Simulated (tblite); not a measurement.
**A workflow on C4H9CuOS (Cu(THT)(OH))**

We compute a single-point energy (GFN1-xTB), then a single-point energy, then the energy of C4H9CuOS (Cu(THT)(OH)). The setting varied is the starting guess. 

The results are computed with tblite 0.8.0.

3 further runs of the same task are left out: 3 set aside as unsound or not needed.

## 1. The structure to begin with

C4H9CuOS has 16 atoms, charge 0, and is taken as a singlet. As SMILES, `[OH][Cu]<-[S]1CCCC1`. Geometry: a GFN2-xTB relaxation, a rough one for these elements and not checked as a minimum. This is one conformer, not always the lowest.

Bond lengths: Cu1–S2 2.136 Å, S2–C3 1.854 Å, C3–C4 1.523 Å, C4–C5 1.525 Å, S2–C6 1.837 Å, C5–C6 1.516 Å, Cu1–O15 1.727 Å, C3–H7 1.088 Å, C3–H8 1.087 Å, C4–H9 1.090 Å, C4–H10 1.092 Å, C5–H11 1.094 Å, C5–H12 1.090 Å, C6–H13 1.086 Å, C6–H14 1.091 Å, O15–H16 0.956 Å. Some angles: Cu1–S2–C3 101.8°, Cu1–S2–C6 100.8°, C3–S2–C6 92.7°, S2–Cu1–O15 171.0°, S2–C3–C4 106.9°, C3–C4–C5 107.0°, C4–C5–C6 105.2°, S2–C6–C5 104.9°, S2–C3–H7 107.4°, S2–C3–H8 107.5°.

## 2. The energy at GFN1-xTB (run 1)

The input, calc.py:

```python
import json
import numpy as np
from ase import Atom, Atoms
from tblite.ase import TBLite
from ase.units import kcal, mol as mol_
from ase.units import Debye

molecule = Atoms([
    Atom("Cu", (0.717540, -1.297830, -1.816030)),
    Atom("S", (0.689470, -1.288950, 0.319630)),
    Atom("C", (-1.074960, -0.844230, 0.674820)),
    Atom("C", (-1.084360, 0.611560, 1.122780)),
    Atom("C", (0.076830, 1.303270, 0.415580)),
    Atom("C", (1.280590, 0.415880, 0.665490)),
    Atom("H", (-1.434300, -1.525920, 1.443150)),
    Atom("H", (-1.641210, -0.996030, -0.240710)),
    Atom("H", (-2.038810, 1.076570, 0.878030)),
    Atom("H", (-0.937580, 0.670200, 2.203040)),
    Atom("H", (-0.118040, 1.360660, -0.658900)),
    Atom("H", (0.244290, 2.309630, 0.799880)),
    Atom("H", (2.126820, 0.629350, 0.019020)),
    Atom("H", (1.593220, 0.442220, 1.709930)),
    Atom("O", (0.639490, -1.054850, -3.524290)),
    Atom("H", (0.961000, -1.811510, -4.011440)),
])
start = molecule.get_positions()

molecule.calc = TBLite(method="GFN1-xTB", multiplicity=1, guess="sad")
print(f"Potential energy: {molecule.get_potential_energy() / (kcal / mol_):.6f} kcal/mol")
print(f"Dipole: {np.linalg.norm(molecule.get_dipole_moment()) / Debye:.4f} D")
print("Charges:", np.round(molecule.get_charges(), 4))
json.dump(dict(energy=molecule.get_potential_energy(), forces=molecule.get_forces().tolist(), dipole=molecule.get_dipole_moment().tolist(), charges=molecule.get_charges().tolist(),
               symbols=molecule.get_chemical_symbols(), start=start.tolist(), final=molecule.positions.tolist()), open("results.json", "w"))
```

Started as:

```console
$ python calc.py
```

Output:

```text
------------------------------------------------------------
  cycle        total energy    energy error   density error
------------------------------------------------------------
      1     -26.09183197349  -2.6299538E+01   6.1998375E-01
      2     -26.20973519988  -1.1790323E-01   3.5672659E-01
      3     -26.20650661636   3.2285835E-03   7.4515508E-02
      4     -26.21641949808  -9.9128817E-03   3.5973781E-02
      5     -26.22043114130  -4.0116432E-03   6.4432954E-03
      6     -26.22054182064  -1.1067934E-04   1.3949726E-03
      7     -26.22054213589  -3.1525007E-07   7.3659678E-04
      8     -26.22054364626  -1.5103674E-06   7.5587762E-05
      9     -26.22054362776   1.8497630E-08   9.5850935E-05
     10     -26.22054366000  -3.2240884E-08   1.4926150E-05
------------------------------------------------------------

 total:                                   0.030 sec
Potential energy: -16453.639557 kcal/mol
Dipole: 6.0584 D
Charges: [ 0.1401 -0.0355  0.015  -0.0484 -0.0461  0.0191  0.0394  0.049   0.0444
  0.0334  0.05    0.0415  0.0528  0.0333 -0.699   0.3109]
```

Run time: 0.47 s. Hardware: 1 thread of Intel Xeon at 2.50GHz (Skylake/Cascade Lake), shared host.

## 3. A single-point energy at GFN1-xTB (run 2)

The input, job.py:

```python
import json
import numpy as np
from ase import Atom, Atoms
from tblite.ase import TBLite
from ase.units import kcal, mol as mol_
from ase.units import Debye

mol = Atoms([
    Atom("Cu", (0.717540, -1.297830, -1.816030)),
    Atom("S", (0.689470, -1.288950, 0.319630)),
    Atom("C", (-1.074960, -0.844230, 0.674820)),
    Atom("C", (-1.084360, 0.611560, 1.122780)),
    Atom("C", (0.076830, 1.303270, 0.415580)),
    Atom("C", (1.280590, 0.415880, 0.665490)),
    Atom("H", (-1.434300, -1.525920, 1.443150)),
    Atom("H", (-1.641210, -0.996030, -0.240710)),
    Atom("H", (-2.038810, 1.076570, 0.878030)),
    Atom("H", (-0.937580, 0.670200, 2.203040)),
    Atom("H", (-0.118040, 1.360660, -0.658900)),
    Atom("H", (0.244290, 2.309630, 0.799880)),
    Atom("H", (2.126820, 0.629350, 0.019020)),
    Atom("H", (1.593220, 0.442220, 1.709930)),
    Atom("O", (0.639490, -1.054850, -3.524290)),
    Atom("H", (0.961000, -1.811510, -4.011440)),
])
start = mol.get_positions()

mol.calc = TBLite(method="GFN1-xTB", multiplicity=1, guess="eeq")
print(f"Potential energy: {mol.get_potential_energy() / (kcal / mol_):.6f} kcal/mol")
print(f"Dipole: {np.linalg.norm(mol.get_dipole_moment()) / Debye:.4f} D")
for a, q in zip(mol, mol.get_charges()):
    print(f"{a.symbol}{a.index + 1} {q:+.4f}")
json.dump(dict(energy=mol.get_potential_energy(), forces=mol.get_forces().tolist(), dipole=mol.get_dipole_moment().tolist(), charges=mol.get_charges().tolist(),
               symbols=mol.get_chemical_symbols(), start=start.tolist(), final=mol.positions.tolist()), open("results.json", "w"))
```

Started as:

```console
$ python job.py
```

Output:

```text
------------------------------------------------------------
  cycle        total energy    energy error   density error
------------------------------------------------------------
      1     -26.15186924442  -2.6359575E+01   5.8756552E-01
      2     -26.21812869244  -6.6259448E-02   3.5291631E-01
      3     -26.21540522247   2.7234700E-03   5.8472232E-02
      4     -26.21977487088  -4.3696484E-03   1.3595598E-02
      5     -26.22054132114  -7.6645026E-04   1.0654905E-03
      6     -26.22054352185  -2.2007079E-06   2.0840188E-04
      7     -26.22054364127  -1.1942064E-07   9.4609292E-05
      8     -26.22054366055  -1.9273696E-08   7.0772392E-06
------------------------------------------------------------

 total:                                   0.027 sec
Potential energy: -16453.639558 kcal/mol
Dipole: 6.0581 D
Cu1 +0.1401
S2 -0.0355
C3 +0.0150
C4 -0.0484
C5 -0.0461
C6 +0.0191
H7 +0.0394
H8 +0.0490
H9 +0.0444
H10 +0.0334
H11 +0.0500
H12 +0.0415
H13 +0.0528
H14 +0.0333
O15 -0.6989
H16 +0.3109
```

It took 0.41 s on 1 thread of Intel Xeon at 2.50GHz (Skylake/Cascade Lake), shared host.

## 4. The energy at GFN1-xTB (run 3)

Edit job.py of step 3 so:

```diff
@@ -4,3 +4,2 @@
 from tblite.ase import TBLite
-from ase.units import kcal, mol as mol_
 from ase.units import Debye
@@ -27,7 +26,6 @@
 
-mol.calc = TBLite(method="GFN1-xTB", multiplicity=1, guess="eeq")
-print(f"Potential energy: {mol.get_potential_energy() / (kcal / mol_):.6f} kcal/mol")
+mol.calc = TBLite(method="GFN1-xTB", charge=0, guess="eeqbc")
+print(f"Energy: {mol.get_potential_energy():.6f} eV")
 print(f"Dipole: {np.linalg.norm(mol.get_dipole_moment()) / Debye:.4f} D")
-for a, q in zip(mol, mol.get_charges()):
-    print(f"{a.symbol}{a.index + 1} {q:+.4f}")
+print("Charges:", np.round(mol.get_charges(), 4))
 json.dump(dict(energy=mol.get_potential_energy(), forces=mol.get_forces().tolist(), dipole=mol.get_dipole_moment().tolist(), charges=mol.get_charges().tolist(),
```

Started as:

```console
$ python job.py
```

Output:

```text
------------------------------------------------------------
  cycle        total energy    energy error   density error
------------------------------------------------------------
      1     -26.16185846390  -2.6369564E+01   5.9124574E-01
      2     -26.21812014766  -5.6261684E-02   3.5773045E-01
      3     -26.21450555907   3.6145886E-03   5.1314082E-02
      4     -26.21999825597  -5.4926969E-03   1.3402246E-02
      5     -26.22053876943  -5.4051346E-04   2.0536091E-03
      6     -26.22054285266  -4.0832356E-06   4.8423387E-04
      7     -26.22054364759  -7.9493162E-07   9.8362888E-05
      8     -26.22054366043  -1.2830665E-08   1.8634798E-05
------------------------------------------------------------

 total:                                   0.026 sec
Energy: -713.497335 eV
Dipole: 6.0582 D
Charges: [ 0.1401 -0.0355  0.015  -0.0484 -0.0461  0.0191  0.0394  0.049   0.0444
  0.0334  0.0499  0.0415  0.0528  0.0333 -0.6989  0.3109]
```

It took 0.42 s on 1 thread of Intel Xeon at 2.50GHz (Skylake/Cascade Lake), shared host.

## 5. Results

| quantity | value |
| --- | --- |
| run 1, GFN1-xTB: total energy | -26.22054 Eh |
| run 1, GFN1-xTB: dipole moment | 6.06 D |
| run 1, GFN1-xTB: largest force on an atom | 1.357 eV/Å |

Mulliken charges (run 1, GFN1-xTB) run from -0.70 on O15 to +0.31 on H16. The largest force (run 3, GFN1-xTB) is 1.36 eV/Å: the shape isn't a stationary point for this species at this level. The largest force (run 2, GFN1-xTB) is 1.36 eV/Å: the shape isn't a stationary point for this species at this level. The largest force (run 1, GFN1-xTB) is 1.36 eV/Å: the shape isn't a stationary point for this species at this level.
